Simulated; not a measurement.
# Ta: a trial structure relaxed

Aim: relax a trial structure of Ta and see where it ends.

Method: DFT PBE, scalar-relativistic, plane waves, PAW.

### 1 The structure to begin with

Symmetry: P4/mmm, No. 123, tetragonal system. Conventional cell: a = 2.597 Å, b = 2.597 Å, c = 14.000 Å, α = 90.00°, β = 90.00°, γ = 90.00°. Ta (site symmetry 4/mmm) is surrounded by 4 Ta at 2.60 Å.

Structure file:

```
Ta
1.0
     2.59673    0.00000    0.00000
     0.00000    2.59673    0.00000
     0.00000    0.00000   14.00000
Ta
1
Direct
  0.50000 0.50000 0.50000
```

The cell is invented: random sheet by layer group and Wyckoff sites. Its size is a rough estimate.

Only a and b are periodic; c spans vacuum, so the box's volume, pressure and space group aren't properties of the sheet.

### 2 The guess as it stands, on a coarse mesh

File input.yaml:

```yaml
crystal:
  lattice:
    - [2.596729, 0.0, 0.0]
    - [0.0, 2.596729, 0.0]
    - [0.0, 0.0, 14.0]
  atoms:
    - { symbol: Ta, position: [0.5, 0.5, 0.5] }
  periodic: [true, true, false]
basis:
  ecutwfc: 420
kpoints:
  mp_grid: { grid: [6, 6, 1] }
hamiltonian:
  xc: pbe
scf:
  occupations: { method: gaussian, width: 0.1 }
  lower_state_search: "off"
output:
  forces: true
  stress: true
  eigenvalues: true
```

The run is started by

```sh
$ dft run input.yaml --threads 1 --pin off --max-ram 2048MiB --backend cpu --events-out ev --progress --plain --runs-dir out
```

The log of the run, shortened:

```text
Warning: crystal.periodic: the lattice vector that does not repeat stood 0.000° off the slab's normal, 14.000 Å along it as the deck builds it. The run solves the slab on a vector along the normal, 23.800 Å long, with every atom where it was (on the deck's vector they left 14.00 Å outside [...]
Warning: RAYON_NUM_THREADS=1 ignored (pool sized by the plan → 1); use --threads N
[...]
Pseudopotentials: kind: paw
Pseudopotential: Ta, paw, valence charge 13, recommended cutoff 420 eV (normal), Ta.paw
Functional definition: PBE
[...]
Crystal: 1 atoms, lattice volume = 160.483 Å³
Basis set: ecut = 420 eV, 3187 PW (Γ), exchange–correlation on 36×36×320 points (8 copies of the dense FFT grid, shifted against one another)
Bands: 11, of which v1, the nominal top of the filled ones, is band 7 counted from 1 (6 counted from 0)
Symmetry: 16 space group operations
Space group: P4/mmm (ITA 123), of the structure as read, at distance tolerance 5.4e-5 Å
k-points: 10 of 36
[...]
SCF iter   1: F=—  HF=-9929.354430 eV  |F-HF|=—  |Δ(HF+E_count)|=         —  Δρ=2.83e-3  dr2=1.75e-2  ethr=1.77e-3  ⟨swp⟩=9.6  Hψ=1022  notcnv=0
[...]
SCF iter   8: F=-9929.354882 eV  HF=-9929.354882 eV  |F-HF|=1.13e-7  |Δ(HF+E_count)|=   1.87e-7  Δρ=3.36e-6  dr2=7.84e-9  ethr=7.69e-10  ⟨swp⟩=14.0  Hψ=744  notcnv=0
[...]
SCF converged after 8 iterations
Free energy (F): -9929.354882 eV
[...]
E sigma→0 (E₀):  -9929.344453 eV
Entropy (-TS):   -0.020859 eV (-20.859 meV/atom)
Fermi energy:    -4.964325 eV
[...]
--- Forces (eV/Å), atoms counted from 1 ---
  atom   1  Ta     0.00000000     0.00000000     0.00000000
[...]
--- 2D stress c σ (N/m, compression-positive) ---
        1.193934       0.000000       0.000000
        0.000000       1.193934       0.000000
        0.000000       0.000000       0.000000
  P = ½ c Tr σ = 1.1939 N/m
--- Band table (eV; the first three rows and the last of 10) ---
  k-point 0: bands = ["-72.5621", "-39.3097", "-38.1148", "-38.1148", "-10.7383", "-7.7339", "-5.9552", "-4.5013", "-0.3810", "-0.2654", "-0.2654"]
[...]
  ° read free of the cell's end (the report's vacuum.weakly_bound_levels)
```

Run time: 1.7 s. Hardware: 1 thread of Arm Neoverse V2, shared host; peak memory 0.31 GiB.

From the probe: largest force 0.00 eV/Å, gap on this mesh none (metal). A guess like this is first relaxed loosely on the coarse mesh.

### 3 Rough relaxation on the coarse mesh

input.yaml: that of step 2 with these lines changed.

```diff
@@ -21 +21,6 @@
   eigenvalues: true
+relax:
+  adjacent_minimum: "off"
+  f_tol: 0.04
+  max_steps: 70
+  cell: { stress_2d_tol: 0.16 }
```

The run is started by

```sh
$ dft run input.yaml --threads 1 --pin off --max-ram 2048MiB --backend cpu --events-out ev --progress --plain --runs-dir out
```

The log of the run:

```text
Warning: crystal.periodic: the lattice vector that does not repeat stood 0.000° off the slab's normal, 14.000 Å along it as the deck builds it. The run solves the slab on a vector along the normal, 23.800 Å long, with every atom where it was (on the deck's vector they left 14.00 Å outside them, and the widest stretch free of ions among them is 0.00 Å). A fractional position that the run reports is one of the run's cell, which starts as this one, and not of the deck's: it goes into a deck with that cell's vectors. The slab on that cell runs as it stands in a deck that lists each atom with its symbol and moment, types crystal.periodic and leaves out crystal.checkpoint, crystal.saddle_side, crystal.structure_sha256, crystal.space_group, crystal.setting, crystal.reduce_to_primitive, crystal.supercell, crystal.defects and each atom's wyckoff. Where those keys changed the vectors of the plane, lay the indices of each lattice_plane and lattice_line anew on these rows. Along the normal they count this vector already. An outside_sphere can name other atoms there (type this run's as sites). In the order of the run's atom list the slab is: crystal.lattice: [[2.596729, 0.0, 0.0], [0.0, 2.596729, 0.0], [0.0, 0.0, 23.8]]; position: [0.5, 0.5, 0.2941176470588235];
Warning: RAYON_NUM_THREADS=1 ignored (pool sized by the plan → 1); use --threads N
crystal.periodic: the lattice vector that does not repeat stood 0.000° off the slab's normal, 14.000 Å along it as the deck builds it. The run solves the slab on a vector along the normal, 23.800 Å long, with every atom where it was (on the deck's vector they left 14.00 Å outside them, and the widest stretch free of ions among them is 0.00 Å). A fractional position that the run reports is one of the run's cell, which starts as this one, and not of the deck's: it goes into a deck with that cell's vectors. The slab on that cell runs as it stands in a deck that lists each atom with its symbol and moment, types crystal.periodic and leaves out crystal.checkpoint, crystal.saddle_side, crystal.structure_sha256, crystal.space_group, crystal.setting, crystal.reduce_to_primitive, crystal.supercell, crystal.defects and each atom's wyckoff. Where those keys changed the vectors of the plane, lay the indices of each lattice_plane and lattice_line anew on these rows. Along the normal they count this vector already. An outside_sphere can name other atoms there (type this run's as sites). In the order of the run's atom list the slab is: crystal.lattice: [[2.596729, 0.0, 0.0], [0.0, 2.596729, 0.0], [0.0, 0.0, 23.8]]; position: [0.5, 0.5, 0.2941176470588235];
Engine: dft, aarch64-unknown-linux-gnu
Pseudopotentials: kind: paw
Pseudopotential: Ta, paw, valence charge 13, recommended cutoff 420 eV (normal), Ta.paw
Functional definition: PBE
  parameter kappa = 0.804
  parameter beta = 0.06672455060314922
  exchange = pbe_x(kappa = kappa, mu = beta*pi^2/3)
  correlation = pbe_c(beta = beta)
Crystal: 1 atoms, lattice volume = 160.483 Å³
Basis set: ecut = 420 eV, 3187 PW (Γ), exchange–correlation on 36×36×320 points (8 copies of the dense FFT grid, shifted against one another)
Bands: 11, of which v1, the nominal top of the filled ones, is band 7 counted from 1 (6 counted from 0)
Symmetry: 16 space group operations
Space group: P4/mmm (ITA 123), of the structure as read, at distance tolerance 5.4e-5 Å
k-points: 10 of 36
Non-local potential: Ta, projectors of the file, l = 0: 3, l = 1: 2, l = 2: 2, l = 3: 1
PAW form: soft (Blöchl's): semilocal exchange-correlation on the pseudo side does not see the compensation charge
PAW one-centre angular grid: Ta, 590 points (default); XC on 64 Gauss nodes
Initial density: superposition of atomic densities (neutral atoms: chi_scale 0, normalization atom), corrected by the library's trained network
Initial wavefunctions: pseudopotential atomic-orbital guess
Functional: x = pbe(κ = 0.804, μ = 0.2195149727645171), c = pbe(β = 0.06672455060314922)
SCF iter   1: F=—  HF=-9929.354430 eV  |F-HF|=—  |Δ(HF+E_count)|=         —  Δρ=2.83e-3  dr2=1.75e-2  ethr=1.77e-3  ⟨swp⟩=9.6  Hψ=1022  notcnv=0
preconditioner: auto → LDOS  [metal: Δε(μ)=0.081 eV  Ē_g=5.400 eV  σ=0.100 eV  W_gap=0.40  n_scr=12 (ndim 8)  ℏωp=6.6 eV  f_vac=0.773  D(μ)=4.36/eV (n_scr^D=16)  β→1.0]
SCF iter   2: F=—  HF=-9929.352152 eV  |F-HF|=—  |Δ(HF+E_count)|=   2.28e-3  Δρ=1.25e-3  dr2=2.75e-3  ethr=1.34e-4  ⟨swp⟩=3.7  Hψ=337  notcnv=0  defer=3
SCF iter   3: F=—  HF=-9929.354351 eV  |F-HF|=—  |Δ(HF+E_count)|=   2.20e-3  Δρ=3.61e-4  dr2=3.52e-4  ethr=2.11e-5  ⟨swp⟩=4.0  Hψ=265  notcnv=0  defer=3
SCF iter   4: F=—  HF=-9929.354765 eV  |F-HF|=—  |Δ(HF+E_count)|=   4.15e-4  Δρ=1.62e-4  dr2=1.11e-4  ethr=2.71e-6  ⟨swp⟩=3.5  Hψ=201  notcnv=0  defer=3
SCF iter   5: F=—  HF=-9929.354854 eV  |F-HF|=—  |Δ(HF+E_count)|=   8.88e-5  Δρ=3.81e-5  dr2=6.11e-6  ethr=8.53e-7  ⟨swp⟩=2.8  Hψ=160  notcnv=0  defer=3
SCF iter   6: F=—  HF=-9929.354881 eV  |F-HF|=—  |Δ(HF+E_count)|=   2.64e-5  Δρ=1.93e-5  dr2=9.48e-7  ethr=4.70e-8  ⟨swp⟩=3.7  Hψ=209  notcnv=0  defer=3
SCF iter   7: F=—  HF=-9929.354882 eV  |F-HF|=—  |Δ(HF+E_count)|=   1.32e-6  Δρ=1.15e-5  dr2=1.17e-7  ethr=7.29e-9  ⟨swp⟩=3.5  Hψ=214  notcnv=0  defer=3
iter 8 did not close the SCF: its close was put off until two iterations running show no level that it waits for move by more than its bar (scf_convergence_deferred on its scf_iter line)
SCF iter   8: F=-9929.354882 eV  HF=-9929.354882 eV  |F-HF|=1.13e-7  |Δ(HF+E_count)|=   1.87e-7  Δρ=3.36e-6  dr2=7.84e-9  ethr=7.69e-10  ⟨swp⟩=14.0  Hψ=744  notcnv=0
iter 9 did not close the SCF: its close was put off until two iterations running show no level that it waits for move by more than its bar (scf_convergence_deferred on its scf_iter line)
SCF iter   9: F=-9929.354882 eV  HF=-9929.354882 eV  |F-HF|=1.84e-8  |Δ(HF+E_count)|=   9.62e-8  Δρ=8.55e-7  dr2=7.64e-10  ethr=6.03e-11  ⟨swp⟩=3.7  Hψ=444  notcnv=0
SCF iter  10: F=-9929.354882 eV  HF=-9929.354882 eV  |F-HF|=2.85e-9  |Δ(HF+E_count)|=   1.57e-8  Δρ=1.85e-7  dr2=2.56e-11  ethr=5.87e-12  ⟨swp⟩=3.3  Hψ=482  notcnv=0
SCF 1 converged in 10 iterations: F = -9929.354882 eV  dr2 = 2.56e-11
relax step   1: F+E_penalty+E_count = -9929.35488227 eV  Δ(F+E_penalty+E_count) = +0.000e0 eV  max|allowed force component| = 0.000e0 eV/Å  Δτ_max = 0.0000 Å  P = +1.194 N/m  Ω = 160.483 Å³  fix = [c, alpha, beta]  reactions: c +0.000 N/m  (10 SCF iters, dr2 threshold 1.00e-7 eV, accepted)
Crystal: 1 atoms, lattice volume = 163.450 Å³
Basis set: ecut = 420 eV, 3219 PW (Γ), exchange–correlation on 36×36×320 points (8 copies of the dense FFT grid, shifted against one another)
Initial density: handed on by an earlier stage of this run
Initial wavefunctions: those handed on with the density
iter 1 solved again at ethr=2.40e-5 eV; its pass at ethr=3.10e-3 eV (dr2=3.11e-3 eV) is discarded
SCF iter   1: F=—  HF=-9929.358880 eV  |F-HF|=—  |Δ(HF+E_count)|=         —  Δρ=7.68e-4  dr2=2.95e-3  ethr=2.40e-5  ⟨swp⟩=3.4  Hψ=997  notcnv=0
preconditioner: auto → LDOS  [metal: Δε(μ)=0.089 eV  Ē_g=5.271 eV  σ=0.100 eV  W_gap=0.42  n_scr=12 (ndim 8)  ℏωp=6.5 eV  f_vac=0.769  D(μ)=4.19/eV (n_scr^D=16)  β→1.0]
SCF iter   2: F=—  HF=-9929.357347 eV  |F-HF|=—  |Δ(HF+E_count)|=   1.53e-3  Δρ=5.09e-4  dr2=2.96e-4  ethr=2.27e-5  ⟨swp⟩=2.2  Hψ=173  notcnv=0
SCF iter   3: F=—  HF=-9929.357939 eV  |F-HF|=—  |Δ(HF+E_count)|=   5.93e-4  Δρ=2.04e-4  dr2=1.56e-4  ethr=2.28e-6  ⟨swp⟩=2.9  Hψ=177  notcnv=0
SCF iter   4: F=—  HF=-9929.357971 eV  |F-HF|=—  |Δ(HF+E_count)|=   3.17e-5  Δρ=5.21e-5  dr2=8.72e-6  ethr=1.20e-6  ⟨swp⟩=2.9  Hψ=175  notcnv=0
SCF iter   5: F=—  HF=-9929.358003 eV  |F-HF|=—  |Δ(HF+E_count)|=   3.18e-5  Δρ=2.62e-5  dr2=1.64e-6  ethr=6.71e-8  ⟨swp⟩=3.2  Hψ=174  notcnv=0
SCF iter   6: F=-9929.358006 eV  HF=-9929.358005 eV  |F-HF|=4.05e-7  |Δ(HF+E_count)|=   2.49e-6  Δρ=7.02e-6  dr2=7.81e-8  ethr=7.69e-10  ⟨swp⟩=11.5  Hψ=857  notcnv=0
SCF 2 converged in 6 iterations: F = -9929.358006 eV  dr2 = 7.81e-8
relax step   2: F+E_penalty+E_count = -9929.35800563 eV  Δ(F+E_penalty+E_count) = -3.123e-3 eV  max|allowed force component| = 0.000e0 eV/Å  Δτ_max = 0.0000 Å  P = -0.330 N/m  Ω = 163.450 Å³  energy of the carried Pulay correction = -1.151e-4 eV  fix = [c, alpha, beta]  reactions: c +0.000 N/m  (6 SCF iters, dr2 threshold 1.00e-7 eV, accepted)
Crystal: 1 atoms, lattice volume = 162.801 Å³
iter 1 solved again at ethr=8.67e-7 eV; its pass at ethr=3.10e-3 eV (dr2=1.13e-4 eV) is discarded
SCF iter   1: F=—  HF=-9929.358349 eV  |F-HF|=—  |Δ(HF+E_count)|=         —  Δρ=1.61e-4  dr2=1.27e-4  ethr=8.67e-7  ⟨swp⟩=4.6  Hψ=962  notcnv=0
preconditioner: auto → LDOS  [metal: Δε(μ)=0.095 eV  Ē_g=5.322 eV  σ=0.100 eV  W_gap=0.46  n_scr=12 (ndim 8)  ℏωp=6.5 eV  f_vac=0.769  D(μ)=4.23/eV (n_scr^D=16)  β→1.0]
SCF iter   2: F=—  HF=-9929.358277 eV  |F-HF|=—  |Δ(HF+E_count)|=   7.19e-5  Δρ=1.09e-4  dr2=1.38e-5  ethr=8.67e-7  ⟨swp⟩=2.3  Hψ=141  notcnv=0
SCF iter   3: F=—  HF=-9929.358320 eV  |F-HF|=—  |Δ(HF+E_count)|=   4.28e-5  Δρ=4.47e-5  dr2=6.91e-6  ethr=1.06e-7  ⟨swp⟩=2.8  Hψ=160  notcnv=0
SCF iter   4: F=—  HF=-9929.358323 eV  |F-HF|=—  |Δ(HF+E_count)|=   2.51e-6  Δρ=1.07e-5  dr2=3.57e-7  ethr=5.31e-8  ⟨swp⟩=3.4  Hψ=194  notcnv=0
SCF iter   5: F=-9929.358324 eV  HF=-9929.358323 eV  |F-HF|=1.75e-7  |Δ(HF+E_count)|=   8.73e-7  Δρ=5.40e-6  dr2=7.74e-8  ethr=7.69e-10  ⟨swp⟩=12.2  Hψ=714  notcnv=0
SCF 3 converged in 5 iterations: F = -9929.358324 eV  dr2 = 7.74e-8
relax step   3: F+E_penalty+E_count = -9929.35832359 eV  Δ(F+E_penalty+E_count) = -3.180e-4 eV  max|allowed force component| = 0.000e0 eV/Å  Δτ_max = 0.0000 Å  P = -0.013 N/m  Ω = 162.801 Å³  energy of the carried Pulay correction = -9.011e-5 eV  fix = [c, alpha, beta]  reactions: c +0.000 N/m  (5 SCF iters, dr2 threshold 1.00e-7 eV, accepted)
Initial wavefunctions: pseudopotential atomic-orbital guess (no wavefunctions were taken with the density)
iter 1 solved again at ethr=4.86e-8 eV; its pass at ethr=3.10e-3 eV (dr2=6.32e-6 eV) is discarded
SCF iter   1: F=—  HF=-9929.357416 eV  |F-HF|=—  |Δ(HF+E_count)|=         —  Δρ=6.54e-5  dr2=1.91e-7  ethr=4.86e-8  ⟨swp⟩=7.0  Hψ=1554  notcnv=0
preconditioner: auto → LDOS  [metal: Δε(μ)=0.094 eV  Ē_g=5.315 eV  σ=0.100 eV  W_gap=0.45  n_scr=12 (ndim 8)  ℏωp=6.5 eV  f_vac=0.769  D(μ)=4.23/eV (n_scr^D=16)  β→1.0]
SCF iter   2: F=—  HF=-9929.358412 eV  |F-HF|=—  |Δ(HF+E_count)|=   9.95e-4  Δρ=3.32e-6  dr2=8.49e-8  ethr=1.47e-9  ⟨swp⟩=4.3  Hψ=220  notcnv=0
SCF iter   3: F=—  HF=-9929.358411 eV  |F-HF|=—  |Δ(HF+E_count)|=   4.19e-7  Δρ=2.06e-6  dr2=3.87e-8  ethr=6.53e-10  ⟨swp⟩=1.8  Hψ=142  notcnv=0
SCF iter   4: F=—  HF=-9929.358412 eV  |F-HF|=—  |Δ(HF+E_count)|=   4.24e-7  Δρ=7.21e-7  dr2=1.25e-9  ethr=2.98e-10  ⟨swp⟩=2.6  Hψ=154  notcnv=0
SCF iter   5: F=—  HF=-9929.358412 eV  |F-HF|=—  |Δ(HF+E_count)|=   1.15e-8  Δρ=3.47e-7  dr2=4.18e-10  ethr=9.65e-12  ⟨swp⟩=4.2  Hψ=223  notcnv=0
SCF iter   6: F=-9929.358412 eV  HF=-9929.358412 eV  |F-HF|=3.24e-10  |Δ(HF+E_count)|=   1.83e-9  Δρ=1.47e-7  dr2=4.02e-11  ethr=1.00e-12  ⟨swp⟩=10.1  Hψ=773  notcnv=0
SCF 4 converged in 6 iterations: F = -9929.358412 eV  dr2 = 4.02e-11
relax step   4: F+E_penalty+E_count = -9929.35841154 eV  Δ(F+E_penalty+E_count) = -8.796e-5 eV  max|allowed force component| = 0.000e0 eV/Å  Δτ_max = 0.0000 Å  P = -0.011 N/m  Ω = 162.801 Å³  fix = [c, alpha, beta]  reactions: c +0.000 N/m  stress off target by 1.09e-2 N/m on what of the cell is left free  SCF on the basis re-selected at this cell (its energy is not comparable with the rows above)  (6 SCF iters)
basis re-selected at this cell: Δ(F+E_penalty+E_count) = -8.796e-5 eV, ΔP = +0.002 N/m vs the last step (what re-selecting the basis moved, of the pressure what is left beyond the Pulay correction that the steps carried, after the strain that the cell walked since its last selection, with what the two solves' SCF thresholds leave and, on support functions, any second-order correction that the steps lacked; it is no measure of the basis error at this ecutwfc). This SCF's stress stands 1.09e-2 N/m from its target on what of the cell is left free (relax.cell.stress_2d_tol is 1.60e-1 N/m) and its largest allowed force component is 0.00e0 eV/Å (relax.f_tol is 4.00e-2 eV/Å): within both
SCF converged after 6 iterations
Free energy (F): -9929.358412 eV
Harris-Foulkes:  -9929.358412 eV  (|F-HF|=3.24e-10)
Internal energy: -9929.337270 eV  (E = F + TS)
E sigma→0 (E₀):  -9929.347841 eV
Entropy (-TS):   -0.021141 eV (-21.141 meV/atom)
Fermi energy:    -4.949476 eV
--- Per-component energies (eV) ---
  E_band       = -412.149975
  E_kinetic    = 363.965178
  E_local      = -12586.036666  (includes V_loc(G=0)·N_el)
  E_nonlocal   = 16.321967
  E_hartree    = 6053.535729
  E_xc         = -216.018076
  E_vxc        = -200.768797  (∫ρ·V_xc dr)
  E_paw        = -8396.646254  (= ΣΔE_a)
  E_vpaw       = -112.702979  (= ΣTr[D̂ρ^β])
  E_aug_tail   = 0.000143  (compensation charges beyond the density's cutoff)
  E_ewald      = 4835.540709
  E_smearing   = -0.021141  (= −TS)
  E_closure    = -0.000000  (closes the sum)
  Σ components = -9929.358412   (vs F -9929.358412, Δ=0.00e0)
--- Forces (eV/Å), atoms counted from 1 ---
  atom   1  Ta     0.00000000    -0.00000000     0.00000000
  max |Σ_I F_I| component: 6.13e-25 eV/Å
--- 2D stress c σ (N/m, compression-positive) ---
       -0.010878      -0.000000       0.000000
       -0.000000      -0.010878       0.000000
        0.000000       0.000000       0.000000
  P = ½ c Tr σ = -0.0109 N/m
--- Band table (eV; the first three rows and the last of 10) ---
  k-point 0: bands = ["-72.5920", "-39.3345", "-38.1890", "-38.1890", "-10.7021", "-7.6628", "-5.9034", "-4.4832", "-0.3799", "-0.3799", "-0.3783"]
  k-point 1: bands = ["-72.5557", "-39.2838", "-38.6533", "-38.1499", "-9.7371", "-6.7363", "-5.3469", "-4.9345", "-1.1664 (-1.1664°)", "-0.2004", "0.1972"]
  k-point 2: bands = ["-72.4826", "-39.5081", "-39.1806", "-38.0706", "-8.1514", "-6.3192", "-4.9304", "-3.2878", "-1.1650", "-0.3442", "0.1824"]
  k-point 9: bands = ["-72.3035", "-39.6599", "-39.6599", "-38.9380", "-8.9256", "-5.2423", "-5.2423", "-1.8649", "3.3931", "3.3931", "4.7903"]
  ° read free of the cell's end (the report's vacuum.weakly_bound_levels)
--- Relaxed structure (3 steps of the walk, 3 accepted, 1 SCFs on fresh bases) ---
  F+E_penalty+E_count = -9929.35841154 eV   max|allowed force component| = 0.000e0 eV/Å   (the final SCF, on the basis selected at the relaxed cell)
  cell:  # Å, volume = 162.8007 Å³
    - [2.615409579256589, -9.202878944677751e-35, 0.0]
    - [-9.202878944677751e-35, 2.615409579256589, 0.0]
    - [0.0, 0.0, 23.8]
  atoms:
    - { symbol: Ta, position: [0.49999999999999994, 0.49999999999999994, 0.2941176470588235] }
```

It took 7.3 s on 1 thread of Arm Neoverse V2, shared host; peak memory 0.33 GiB.

Step by step:

| step | energy from step 1 (eV/cell) | largest force component (eV/Å) | area (Å²) |
| --- | --- | --- | --- |
| 1 | 0.0000 | 0.0000 | 6.743 |
| 2 | -0.0031 | 0.0000 | 6.868 |
| 3 | -0.0034 | 0.0000 | 6.840 |
| 4 | -0.0035 | 0.0000 | 6.840 |

Step 1 is the start. The plane-wave basis is chosen anew at step 4, where the geometry repeats and the energy can jump. The program itself set the box along c to 23.8 Å, to cut off the images.

|  | before | after |
| --- | --- | --- |
| a (Å) | 2.597 | 2.615 |
| b (Å) | 2.597 | 2.615 |
| γ (°) | 90.0 | 90.0 |
| area (Å²/atom) | 6.74 | 6.84 |
| thickness between outermost nuclei (Å) | 0.00 | 0.00 |
| shortest distance (Å) | 2.597 | 2.615 |
| layer group | p4/mmm (No. 61) | p4/mmm (No. 61) |

(Part 1 of 2 ends here.)
